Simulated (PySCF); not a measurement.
# Ways to converge the SCF of FeIO (sextet), part 2 of 4

PySCF 2.14.0; each run moves one setting of the base script, with the edits that it forces. The steps go on from the part before.

### 3 Second-order solver on

Variant 1 changes second-order solver: off → on.

input.py, as its differences from that of step 2:

```diff
@@ -13,2 +13,3 @@
 mf.level_shift = 0.3
+mf = mf.newton()
 mf.kernel()
```

Command:

```console
OMP_NUM_THREADS=1 python input.py
```

The program printed:

```text
PySCF version 2.14.0

[INPUT] verbose = 4
[INPUT] num. atoms = 3
[INPUT] num. electrons = 29
[INPUT] charge = 0
[INPUT] spin (= nelec alpha-beta = 2S) = 5
[INPUT] symmetry False subgroup None
[INPUT] Mole.unit = angstrom
[INPUT] Symbol           X                Y                Z      unit          X                Y                Z       unit  Magmom
[INPUT]  1 Fe     0.000000000000   0.000000000000  -1.509500000000 AA    0.000000000000   0.000000000000  -2.852541585031 Bohr   0.0
[INPUT]  2 O      0.000000000000   0.000000000000  -3.182200000000 AA    0.000000000000   0.000000000000  -6.013486473591 Bohr   0.0
[INPUT]  3 I      0.000000000000   0.000000000000   1.066600000000 AA    0.000000000000   0.000000000000   2.015581884461 Bohr   0.0

nuclear repulsion = 58.608470193759
number of shells = 19
number of NR pGTOs = 98
number of NR cGTOs = 47
basis = sbkjc
ecp = {'Fe': 'sbkjc', 'O': 'sbkjc', 'I': 'sbkjc'}

******** <class 'pyscf.soscf.newton_ah.SecondOrderUHF'> ********
method = SecondOrderUHF
initial guess = minao
damping factor = 0
level_shift factor = 0.3
DIIS = <class 'pyscf.scf.diis.CDIIS'>
diis_start_cycle = 1
diis_space = 8
diis_damp = 0
SCF conv_tol = 1e-09
SCF conv_tol_grad = None
SCF max_cycles = 50
direct_scf = True
direct_scf_tol = 1e-13
number electrons alpha = 17  beta = 12
******** <class 'pyscf.scf.uhf.UHF'> Newton solver flags ********
SCF tol = 1e-09
conv_tol_grad = None
max. SCF cycles = 50
direct_scf = True
direct_scf_tol = 1e-13
max_cycle_inner = 12
max_stepsize = 0.05
ah_start_tol = 1e+09
ah_level_shift = 0
ah_conv_tol = 1e-12
ah_lindep = 1e-14
ah_start_cycle = 1
ah_max_cycle = 40
ah_grad_trust_region = 2.5
kf_interval = 4
kf_trust_region = 5
canonicalization = True
Set conv_tol_grad to 3.16228e-05
[... the frontier-level lines of each cycle are left out ...]

Initial guess E= -130.370110691242  |g|= 6.23502
macro= 0  E= -139.872461445841  delta_E= -9.50235  |g|= 4.32632  3 KF 15 JK
macro= 1  E= -146.431333228634  delta_E= -6.55887  |g|= 1.98876  3 KF 15 JK
macro= 2  E= -148.095235075573  delta_E= -1.6639  |g|= 0.640505  3 KF 15 JK
macro= 3  E= -148.505548154715  delta_E= -0.410313  |g|= 0.155113  3 KF 18 JK
macro= 4  E= -148.801311903191  delta_E= -0.295764  |g|= 0.323244  3 KF 17 JK
macro= 5  E= -149.036768681172  delta_E= -0.235457  |g|= 0.0911961  3 KF 19 JK
macro= 6  E= -149.111285977298  delta_E= -0.0745173  |g|= 0.0619095  3 KF 13 JK
macro= 7  E= -149.113764321758  delta_E= -0.00247834  |g|= 0.00636883  2 KF 9 JK
macro= 8  E= -149.113758139609  delta_E= 6.18215e-06  |g|= 2.80091e-05  3 KF 18 JK
macro= 9  E= -149.113758139609  delta_E= 1.13687e-13  |g|= 1.19804e-05  1 KF 2 JK
Canonicalize SCF orbitals
macro X = 10  E=-149.113758139609  |g|= 1.19804e-05  total 28 KF 152 JK
converged SCF energy = -149.113758139609  <S^2> = 8.7803211  2S+1 = 6.0100985
Create scanner for <class 'pyscf.grad.uhf.Gradients'>
Create scanner for <class 'pyscf.soscf.newton_ah.SecondOrderUHF'>

WARN: Mole.unit (angstrom) is changed to bohr

New geometry
   1 Fe     0.000000000000   0.000000000000  -1.509500000000 AA    0.000000000000   0.000000000000  -2.852541585031 Bohr
   2 O      0.000000000000   0.000000000000  -3.182200000000 AA    0.000000000000   0.000000000000  -6.013486473591 Bohr
   3 I      0.000000000000   0.000000000000   1.066600000000 AA    0.000000000000   0.000000000000   2.015581884461 Bohr

******** <class 'pyscf.scf.hf.SecondOrderUHF_Scanner'> ********
method = SecondOrderUHF_Scanner
initial guess = minao
damping factor = 0
level_shift factor = 0.3
DIIS = <class 'pyscf.scf.diis.CDIIS'>
diis_start_cycle = 1
diis_space = 8
diis_damp = 0
SCF conv_tol = 1e-09
SCF conv_tol_grad = None
SCF max_cycles = 50
direct_scf = True
direct_scf_tol = 1e-13
number electrons alpha = 17  beta = 12
******** <class 'pyscf.scf.uhf.UHF'> Newton solver flags ********
SCF tol = 1e-09
conv_tol_grad = None
max. SCF cycles = 50
direct_scf = True
direct_scf_tol = 1e-13
max_cycle_inner = 12
max_stepsize = 0.05
ah_start_tol = 1e+09
ah_level_shift = 0
ah_conv_tol = 1e-12
ah_lindep = 1e-14
ah_start_cycle = 1
ah_max_cycle = 40
ah_grad_trust_region = 2.5
kf_interval = 4
kf_trust_region = 5
canonicalization = True
Set conv_tol_grad to 3.16228e-05
Initial guess E= -149.113758139741  |g|= 4.137e-06
macro= 0  E= -149.113758139756  delta_E= -1.50067e-11  |g|= 4.137e-06  1 KF 2 JK
Canonicalize SCF orbitals
macro X = 1  E=-149.113758139756  |g|= 4.137e-06  total 2 KF 4 JK
converged SCF energy = -149.113758139756  <S^2> = 8.7803214  2S+1 = 6.0100986

******** <class 'pyscf.grad.rhf.Gradients_Scanner'> for <class 'pyscf.scf.hf.SecondOrderUHF_Scanner'> ********
unit = Eh/Bohr
--------------- SecondOrderUHF_Scanner gradients ---------------
         x                y                z
0 Fe     0.0000000001    -0.0000000000    -0.1792585606
1 O    -0.0000000001     0.0000000000     0.2062671936
2 I     0.0000000000     0.0000000000    -0.0270086330
----------------------------------------------
step: E = -149.1137581397561  geometry (angstrom) = [0.0, 0.0, -1.5095, 0.0, 0.0, -3.1822, 0.0, 0.0, 1.0666]

WARN: Mole.unit (angstrom) is changed to bohr

New geometry
   1 Fe    -0.000000000076   0.000000000000  -1.414640454856 AA   -0.000000000144   0.000000000000  -2.673283024408 Bohr
   2 O      0.000000000079  -0.000000000000  -3.291351898204 AA    0.000000000150  -0.000000000000  -6.219753667173 Bohr
   3 I     -0.000000000003  -0.000000000000   1.080892353060 AA   -0.000000000006  -0.000000000000   2.042590517420 Bohr

******** <class 'pyscf.scf.hf.SecondOrderUHF_Scanner'> ********
method = SecondOrderUHF_Scanner
initial guess = minao
damping factor = 0
level_shift factor = 0.3
DIIS = <class 'pyscf.scf.diis.CDIIS'>
diis_start_cycle = 1
diis_space = 8
diis_damp = 0
SCF conv_tol = 1e-09
SCF conv_tol_grad = None
SCF max_cycles = 50
direct_scf = True
direct_scf_tol = 1e-13
number electrons alpha = 17  beta = 12
******** <class 'pyscf.scf.uhf.UHF'> Newton solver flags ********
SCF tol = 1e-09
conv_tol_grad = None
max. SCF cycles = 50
direct_scf = True
direct_scf_tol = 1e-13
max_cycle_inner = 12
max_stepsize = 0.05
ah_start_tol = 1e+09
ah_level_shift = 0
ah_conv_tol = 1e-12
ah_lindep = 1e-14
ah_start_cycle = 1
ah_max_cycle = 40
ah_grad_trust_region = 2.5
kf_interval = 4
kf_trust_region = 5
canonicalization = True
Set conv_tol_grad to 3.16228e-05
Initial guess E= -149.161993328785  |g|= 0.0424821
macro= 0  E= -149.165639695497  delta_E= -0.00364637  |g|= 0.00900639  3 KF 10 JK
macro= 1  E= -149.165641858607  delta_E= -2.16311e-06  |g|= 6.07791e-05  2 KF 10 JK
macro= 2  E= -149.165641858607  delta_E= -1.13687e-13  |g|= 7.0018e-06  1 KF 2 JK
Canonicalize SCF orbitals
macro X = 3  E=-149.165641858607  |g|= 7.0018e-06  total 7 KF 26 JK
converged SCF energy = -149.165641858607  <S^2> = 8.7680639  2S+1 = 6.0060183

******** <class 'pyscf.grad.rhf.Gradients_Scanner'> for <class 'pyscf.scf.hf.SecondOrderUHF_Scanner'> ********
unit = Eh/Bohr
--------------- SecondOrderUHF_Scanner gradients ---------------
         x                y                z
0 Fe     0.0000000009     0.0000000000    -0.0614246279
1 O    -0.0000000008    -0.0000000000     0.1041643820
2 I    -0.0000000000    -0.0000000000    -0.0427397541
----------------------------------------------
step: E = -149.16564185860705  geometry (angstrom) = [-0.0, 0.0, -1.41464, 0.0, -0.0, -3.29135, -0.0, -0.0, 1.08089]

WARN: Mole.unit (angstrom) is changed to bohr

New geometry
   1 Fe    -0.000000000909  -0.000000000004  -1.350062207485 AA   -0.000000001717  -0.000000000007  -2.551247823273 Bohr
   2 O      0.000000000882   0.000000000003  -3.397658800331 AA    0.000000001667   0.000000000007  -6.420644597343 Bohr
   3 I      0.000000000027   0.000000000000   1.122621007816 AA    0.000000000050   0.000000000000   2.121446246455 Bohr

******** <class 'pyscf.scf.hf.SecondOrderUHF_Scanner'> ********
method = SecondOrderUHF_Scanner
initial guess = minao
damping factor = 0
level_shift factor = 0.3
DIIS = <class 'pyscf.scf.diis.CDIIS'>
diis_start_cycle = 1
diis_space = 8
diis_damp = 0
SCF conv_tol = 1e-09
SCF conv_tol_grad = None
SCF max_cycles = 50
direct_scf = True
direct_scf_tol = 1e-13
number electrons alpha = 17  beta = 12
******** <class 'pyscf.scf.uhf.UHF'> Newton solver flags ********
SCF tol = 1e-09
conv_tol_grad = None
max. SCF cycles = 50
direct_scf = True
direct_scf_tol = 1e-13
max_cycle_inner = 12
max_stepsize = 0.05
ah_start_tol = 1e+09
ah_level_shift = 0
ah_conv_tol = 1e-12
ah_lindep = 1e-14
ah_start_cycle = 1
ah_max_cycle = 40
ah_grad_trust_region = 2.5
kf_interval = 4
kf_trust_region = 5
canonicalization = True
Set conv_tol_grad to 3.16228e-05
Initial guess E= -149.189304929987  |g|= 0.0203855
macro= 0  E= -149.190097841564  delta_E= -0.000792912  |g|= 1.62359e-05  4 KF 15 JK
macro= 1  E= -149.190097841564  delta_E= -2.84217e-13  |g|= 7.48869e-06  1 KF 2 JK
Canonicalize SCF orbitals
macro X = 2  E=-149.190097841564  |g|= 7.48869e-06  total 6 KF 20 JK
converged SCF energy = -149.190097841564  <S^2> = 8.7656266  2S+1 = 6.0052066

******** <class 'pyscf.grad.rhf.Gradients_Scanner'> for <class 'pyscf.scf.hf.SecondOrderUHF_Scanner'> ********
unit = Eh/Bohr
--------------- SecondOrderUHF_Scanner gradients ---------------
         x                y                z
0 Fe     0.0000000028     0.0000000000    -0.0157708549
1 O    -0.0000000026    -0.0000000000     0.0637341457
2 I    -0.0000000003    -0.0000000000    -0.0479632909
----------------------------------------------
step: E = -149.19009784156447  geometry (angstrom) = [-0.0, -0.0, -1.35006, 0.0, 0.0, -3.39766, 0.0, 0.0, 1.12262]

WARN: Mole.unit (angstrom) is changed to bohr

New geometry
   1 Fe    -0.000000005062  -0.000000000027  -1.273836825290 AA   -0.000000009566  -0.000000000050  -2.407202727183 Bohr
   2 O      0.000000004697   0.000000000023  -3.565727238240 AA    0.000000008876   0.000000000044  -6.738247915175 Bohr
[... 341 lines left out ...]
step: E = -149.25016348746126  geometry (angstrom) = [-0.0, -0.0, -0.88224, 0.0, 0.0, -4.60505, 0.0, 0.0, 1.86219]

WARN: Mole.unit (angstrom) is changed to bohr

New geometry
   1 Fe    -0.000000044069  -0.000000000239  -0.827202342247 AA   -0.000000083277  -0.000000000452  -1.563185876445 Bohr
   2 O      0.000000033195   0.000000000157  -4.723415461568 AA    0.000000062730   0.000000000296  -8.925961594900 Bohr
   3 I      0.000000010873   0.000000000082   1.925517803815 AA    0.000000020548   0.000000000156   3.638701297184 Bohr

******** <class 'pyscf.scf.hf.SecondOrderUHF_Scanner'> ********
method = SecondOrderUHF_Scanner
initial guess = minao
damping factor = 0
level_shift factor = 0.3
DIIS = <class 'pyscf.scf.diis.CDIIS'>
diis_start_cycle = 1
diis_space = 8
diis_damp = 0
SCF conv_tol = 1e-09
SCF conv_tol_grad = None
SCF max_cycles = 50
direct_scf = True
direct_scf_tol = 1e-13
number electrons alpha = 17  beta = 12
******** <class 'pyscf.scf.uhf.UHF'> Newton solver flags ********
SCF tol = 1e-09
conv_tol_grad = None
max. SCF cycles = 50
direct_scf = True
direct_scf_tol = 1e-13
max_cycle_inner = 12
max_stepsize = 0.05
ah_start_tol = 1e+09
ah_level_shift = 0
ah_conv_tol = 1e-12
ah_lindep = 1e-14
ah_start_cycle = 1
ah_max_cycle = 40
ah_grad_trust_region = 2.5
kf_interval = 4
kf_trust_region = 5
canonicalization = True
Set conv_tol_grad to 3.16228e-05
Initial guess E= -149.250524253859  |g|= 0.00156752
macro= 0  E= -149.25052795231  delta_E= -3.69845e-06  |g|= 7.56293e-05  2 KF 8 JK
macro= 1  E= -149.25052795231  delta_E= -5.68434e-14  |g|= 7.22742e-06  1 KF 2 JK
Canonicalize SCF orbitals
macro X = 2  E=-149.25052795231  |g|= 7.22742e-06  total 4 KF 13 JK
converged SCF energy = -149.25052795231  <S^2> = 8.7608449  2S+1 = 6.0036139

******** <class 'pyscf.grad.rhf.Gradients_Scanner'> for <class 'pyscf.scf.hf.SecondOrderUHF_Scanner'> ********
unit = Eh/Bohr
--------------- SecondOrderUHF_Scanner gradients ---------------
         x                y                z
0 Fe     0.0000000001     0.0000000000    -0.0100584095
1 O    -0.0000000001    -0.0000000000     0.0012352521
2 I     0.0000000000    -0.0000000000     0.0088231575
----------------------------------------------
step: E = -149.25052795231016  geometry (angstrom) = [-0.0, -0.0, -0.8272, 0.0, 0.0, -4.72342, 0.0, 0.0, 1.92552]

WARN: Mole.unit (angstrom) is changed to bohr

New geometry
   1 Fe    -0.000000052418  -0.000000000294  -0.742435149263 AA   -0.000000099056  -0.000000000555  -1.402999097359 Bohr
   2 O      0.000000038136   0.000000000184  -4.889738922001 AA    0.000000072066   0.000000000347  -9.240267383209 Bohr
   3 I      0.000000014282   0.000000000110   2.007074071265 AA    0.000000026990   0.000000000208   3.792820306407 Bohr

******** <class 'pyscf.scf.hf.SecondOrderUHF_Scanner'> ********
method = SecondOrderUHF_Scanner
initial guess = minao
damping factor = 0
level_shift factor = 0.3
DIIS = <class 'pyscf.scf.diis.CDIIS'>
diis_start_cycle = 1
diis_space = 8
diis_damp = 0
SCF conv_tol = 1e-09
SCF conv_tol_grad = None
SCF max_cycles = 50
direct_scf = True
direct_scf_tol = 1e-13
number electrons alpha = 17  beta = 12
******** <class 'pyscf.scf.uhf.UHF'> Newton solver flags ********
SCF tol = 1e-09
conv_tol_grad = None
max. SCF cycles = 50
direct_scf = True
direct_scf_tol = 1e-13
max_cycle_inner = 12
max_stepsize = 0.05
ah_start_tol = 1e+09
ah_level_shift = 0
ah_conv_tol = 1e-12
ah_lindep = 1e-14
ah_start_cycle = 1
ah_max_cycle = 40
ah_grad_trust_region = 2.5
kf_interval = 4
kf_trust_region = 5
canonicalization = True
Set conv_tol_grad to 3.16228e-05
Initial guess E= -149.251023404002  |g|= 0.00154134
macro= 0  E= -149.251027669065  delta_E= -4.26506e-06  |g|= 7.87735e-05  2 KF 9 JK
macro= 1  E= -149.251027669065  delta_E= -1.7053e-13  |g|= 7.39247e-06  1 KF 2 JK
Canonicalize SCF orbitals
macro X = 2  E=-149.251027669065  |g|= 7.39247e-06  total 4 KF 14 JK
converged SCF energy = -149.251027669065  <S^2> = 8.760688  2S+1 = 6.0035616

******** <class 'pyscf.grad.rhf.Gradients_Scanner'> for <class 'pyscf.scf.hf.SecondOrderUHF_Scanner'> ********
unit = Eh/Bohr
--------------- SecondOrderUHF_Scanner gradients ---------------
         x                y                z
0 Fe     0.0000000009     0.0000000001    -0.0094754293
1 O    -0.0000000002    -0.0000000000     0.0006887888
2 I    -0.0000000008    -0.0000000001     0.0087866405
----------------------------------------------
step: E = -149.25102766906508  geometry (angstrom) = [-0.0, -0.0, -0.74244, 0.0, 0.0, -4.88974, 0.0, 0.0, 2.00707]

WARN: Mole.unit (angstrom) is changed to bohr

New geometry
   1 Fe    -0.000000066535  -0.000000000492  -0.612316685528 AA   -0.000000125733  -0.000000000931  -1.157110837149 Bohr
   2 O      0.000000045665   0.000000000237  -5.126143520737 AA    0.000000086295   0.000000000447  -9.687007329408 Bohr
   3 I      0.000000020870   0.000000000256   2.113360206265 AA    0.000000039438   0.000000000484   3.993671992396 Bohr

******** <class 'pyscf.scf.hf.SecondOrderUHF_Scanner'> ********
method = SecondOrderUHF_Scanner
initial guess = minao
damping factor = 0
level_shift factor = 0.3
DIIS = <class 'pyscf.scf.diis.CDIIS'>
diis_start_cycle = 1
diis_space = 8
diis_damp = 0
SCF conv_tol = 1e-09
SCF conv_tol_grad = None
SCF max_cycles = 50
direct_scf = True
direct_scf_tol = 1e-13
number electrons alpha = 17  beta = 12
******** <class 'pyscf.scf.uhf.UHF'> Newton solver flags ********
SCF tol = 1e-09
conv_tol_grad = None
max. SCF cycles = 50
direct_scf = True
direct_scf_tol = 1e-13
max_cycle_inner = 12
max_stepsize = 0.05
ah_start_tol = 1e+09
ah_level_shift = 0
ah_conv_tol = 1e-12
ah_lindep = 1e-14
ah_start_cycle = 1
ah_max_cycle = 40
ah_grad_trust_region = 2.5
kf_interval = 4
kf_trust_region = 5
canonicalization = True
Set conv_tol_grad to 3.16228e-05
Initial guess E= -149.251673891972  |g|= 0.00268686
macro= 0  E= -149.251684799913  delta_E= -1.09079e-05  |g|= 2.44415e-05  3 KF 10 JK
macro= 1  E= -149.251684799913  delta_E= 2.27374e-13  |g|= 1.13006e-05  1 KF 2 JK
Canonicalize SCF orbitals
macro X = 2  E=-149.251684799913  |g|= 1.13006e-05  total 5 KF 15 JK
converged SCF energy = -149.251684799913  <S^2> = 8.7604914  2S+1 = 6.0034961

******** <class 'pyscf.grad.rhf.Gradients_Scanner'> for <class 'pyscf.scf.hf.SecondOrderUHF_Scanner'> ********
unit = Eh/Bohr
--------------- SecondOrderUHF_Scanner gradients ---------------
         x                y                z
0 Fe     0.0000000063     0.0000000006    -0.0067915370
1 O    -0.0000000005    -0.0000000000     0.0002620074
2 I    -0.0000000058    -0.0000000005     0.0065295296
----------------------------------------------
step: E = -149.25168479991265  geometry (angstrom) = [-0.0, -0.0, -0.61232, 0.0, 0.0, -5.12614, 0.0, 0.0, 2.11336]

WARN: Mole.unit (angstrom) is changed to bohr

New geometry
   1 Fe    -0.000000088823  -0.000000001325  -0.470643950246 AA   -0.000000167851  -0.000000002504  -0.889388168149 Bohr
   2 O      0.000000054204   0.000000000334  -5.371104770952 AA    0.000000102431   0.000000000630 -10.149917003443 Bohr
   3 I      0.000000034619   0.000000000991   2.216648721198 AA    0.000000065420   0.000000001873   4.188858997432 Bohr

******** <class 'pyscf.scf.hf.SecondOrderUHF_Scanner'> ********
method = SecondOrderUHF_Scanner
initial guess = minao
damping factor = 0
level_shift factor = 0.3
DIIS = <class 'pyscf.scf.diis.CDIIS'>
diis_start_cycle = 1
diis_space = 8
diis_damp = 0
SCF conv_tol = 1e-09
SCF conv_tol_grad = None
SCF max_cycles = 50
direct_scf = True
direct_scf_tol = 1e-13
number electrons alpha = 17  beta = 12
******** <class 'pyscf.scf.uhf.UHF'> Newton solver flags ********
SCF tol = 1e-09
conv_tol_grad = None
max. SCF cycles = 50
direct_scf = True
direct_scf_tol = 1e-13
max_cycle_inner = 12
max_stepsize = 0.05
ah_start_tol = 1e+09
ah_level_shift = 0
ah_conv_tol = 1e-12
ah_lindep = 1e-14
ah_start_cycle = 1
ah_max_cycle = 40
ah_grad_trust_region = 2.5
kf_interval = 4
kf_trust_region = 5
canonicalization = True
Set conv_tol_grad to 3.16228e-05
Initial guess E= -149.252095285405  |g|= 0.00374913
macro= 0  E= -149.252113671975  delta_E= -1.83866e-05  |g|= 4.71188e-05  3 KF 10 JK
macro= 1  E= -149.252113666603  delta_E= 5.3719e-09  |g|= 4.71188e-05  1 KF 7 JK
macro= 2  E= -149.252113666603  delta_E= 1.42109e-13  |g|= 7.95814e-06  1 KF 2 JK
Canonicalize SCF orbitals
macro X = 3  E=-149.252113666603  |g|= 7.95814e-06  total 6 KF 23 JK
converged SCF energy = -149.252113666603  <S^2> = 8.7603547  2S+1 = 6.0034506

******** <class 'pyscf.grad.rhf.Gradients_Scanner'> for <class 'pyscf.scf.hf.SecondOrderUHF_Scanner'> ********
unit = Eh/Bohr
--------------- SecondOrderUHF_Scanner gradients ---------------
         x                y                z
0 Fe    -0.0000000001    -0.0000000001    -0.0022080319
1 O    -0.0000000000     0.0000000000     0.0000678693
2 I     0.0000000001     0.0000000001     0.0021401626
----------------------------------------------
step: E = -149.25211366660318  geometry (angstrom) = [-0.0, -0.0, -0.47064, 0.0, 0.0, -5.3711, 0.0, 0.0, 2.21665]

WARN: Mole.unit (angstrom) is changed to bohr

New geometry
   1 Fe    -0.000000096948  -0.000000001503  -0.409749661394 AA   -0.000000183206  -0.000000002840  -0.774314639669 Bohr
   2 O      0.000000057768   0.000000000365  -5.475510896473 AA    0.000000109166   0.000000000691 -10.347215986406 Bohr
   3 I      0.000000039180   0.000000001138   2.260160557868 AA    0.000000074040   0.000000002150   4.271084451915 Bohr

******** <class 'pyscf.scf.hf.SecondOrderUHF_Scanner'> ********
method = SecondOrderUHF_Scanner
initial guess = minao
damping factor = 0
level_shift factor = 0.3
DIIS = <class 'pyscf.scf.diis.CDIIS'>
diis_start_cycle = 1
diis_space = 8
diis_damp = 0
SCF conv_tol = 1e-09
SCF conv_tol_grad = None
SCF max_cycles = 50
direct_scf = True
direct_scf_tol = 1e-13
number electrons alpha = 17  beta = 12
******** <class 'pyscf.scf.uhf.UHF'> Newton solver flags ********
SCF tol = 1e-09
conv_tol_grad = None
max. SCF cycles = 50
direct_scf = True
direct_scf_tol = 1e-13
max_cycle_inner = 12
max_stepsize = 0.05
ah_start_tol = 1e+09
ah_level_shift = 0
ah_conv_tol = 1e-12
ah_lindep = 1e-14
ah_start_cycle = 1
ah_max_cycle = 40
ah_grad_trust_region = 2.5
kf_interval = 4
kf_trust_region = 5
canonicalization = True
Set conv_tol_grad to 3.16228e-05
Initial guess E= -149.25215845852  |g|= 0.00169213
macro= 0  E= -149.252162023225  delta_E= -3.56471e-06  |g|= 0.000300702  2 KF 8 JK
macro= 1  E= -149.252162023225  delta_E= 1.98952e-13  |g|= 1.13834e-05  1 KF 2 JK
Canonicalize SCF orbitals
macro X = 2  E=-149.252162023225  |g|= 1.13834e-05  total 4 KF 13 JK
converged SCF energy = -149.252162023225  <S^2> = 8.7603233  2S+1 = 6.0034401

******** <class 'pyscf.grad.rhf.Gradients_Scanner'> for <class 'pyscf.scf.hf.SecondOrderUHF_Scanner'> ********
unit = Eh/Bohr
--------------- SecondOrderUHF_Scanner gradients ---------------
         x                y                z
0 Fe     0.0000000004     0.0000000000     0.0000640417
1 O    -0.0000000000    -0.0000000000     0.0000263760
2 I    -0.0000000004    -0.0000000000    -0.0000904177
----------------------------------------------
step: E = -149.252162023225  geometry (angstrom) = [-0.0, -0.0, -0.40975, 0.0, 0.0, -5.47551, 0.0, 0.0, 2.26016]
Optimization terminated successfully.

WARN: Mole.unit (angstrom) is changed to bohr

New geometry
   1 Fe    -0.000000096948  -0.000000001503  -0.409749661394 AA   -0.000000183206  -0.000000002840  -0.774314639669 Bohr
   2 O      0.000000057768   0.000000000365  -5.475510896473 AA    0.000000109166   0.000000000691 -10.347215986406 Bohr
   3 I      0.000000039180   0.000000001138   2.260160557868 AA    0.000000074040   0.000000002150   4.271084451915 Bohr
optimised geometry (angstrom)
Fe         -0.00000010       -0.00000000       -0.40974966
O           0.00000006        0.00000000       -5.47551090
I           0.00000004        0.00000000        2.26016056
orbital energies (hartree): [array([-0.3469, -0.3469, -0.1982, -0.0214,  0.0079,  0.0079]), array([-0.3903, -0.3416, -0.3416, -0.0481, -0.0481, -0.0061])]
```

Run time: 40 s. Hardware: 1 thread of Arm Neoverse N1, shared host.

Outcome: at the starting geometry E(SCF) = -149.113758 Eh (+2.7878 eV from the base), 10 macro-iterations, ⟨S²⟩ = 8.780; the optimisation lowers the energy by 3.766 eV.

The steps of the relaxation:

```
step  energy from step 1 (hartree)
   1                      0.000000
   2                     -0.051884
   3                     -0.076340
   4                     -0.099662
   5                     -0.118417
   6                     -0.129640
   7                     -0.134305
   8                     -0.135871
   9                     -0.136405
  10                     -0.136770
  11                     -0.137270
  12                     -0.137927
  13                     -0.138356
  14                     -0.138404
```

Distances of close pairs at the start and the end, largest changes first:

```
  bond  before (Å)  after (Å)  change (Å)
Fe1–O2       1.673      5.066      +3.393
Fe1–I3       2.576      2.670      +0.094
```

(Continued in part 3 of 4.)
